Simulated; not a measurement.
# ZrBi (CsCl type): the cost of one run

Method: DFT PBE, with the methods named in each step.

1 further run of the same task is left out (it didn't finish).

### Step 1. The system as given

The structure is cubic, space group Pm-3m (No. 221). The conventional cell has a = 3.571 Å, b = 3.571 Å, c = 3.571 Å, α = 90.00°, β = 90.00°, γ = 90.00°. Zr (site symmetry m-3m) is surrounded by 8 Bi at 3.09 Å. Bi (site symmetry m-3m) is surrounded by 8 Zr at 3.09 Å.

Structure file:

```xyz
2
Lattice="3.5706 0.0000 0.0000 0.0000 3.5706 0.0000 0.0000 0.0000 3.5706" Properties=species:S:1:pos:R:3 pbc="T T T"
Zr    0.0000    0.0000    0.0000
Bi    1.7853    1.7853    1.7853
```

Whether this phase is the stable one at these pressures isn't tested.

Atoms are numbered in the order of the input: Zr1, Bi2.

### Step 2. Cell relaxed at zero pressure, PAW

input.yaml

```yaml
crystal:
  lattice:
    - [3.5706439028, 0.0, 0.0]
    - [0.0, 3.5706439028, 0.0]
    - [0.0, 0.0, 3.5706439028]
  atoms:
    - { symbol: Zr, position: [0.0, 0.0, 0.0] }
    - { symbol: Bi, position: [0.5, 0.5, 0.5] }
kpoints:
  mp_grid: { grid: [11, 11, 11] }
scf:
  occupations: { method: fermi_dirac, width: 0.08 }
hamiltonian:
  xc: pbe
  pseudopotentials: { kind: paw }
output:
  forces: true
  stress: true
relax:
  f_tol: 0.005
  max_steps: 40
  cell: {}
```

The run is started by

```
$ dft run input.yaml --threads 1 --pin off --max-ram 2048MiB --backend cpu --events-out ev --progress --plain --runs-dir out
```

What time and memory should one allow on 1 thread of Arm Neoverse V1, shared host?

About 11 s, with a peak of 0.36 GiB.
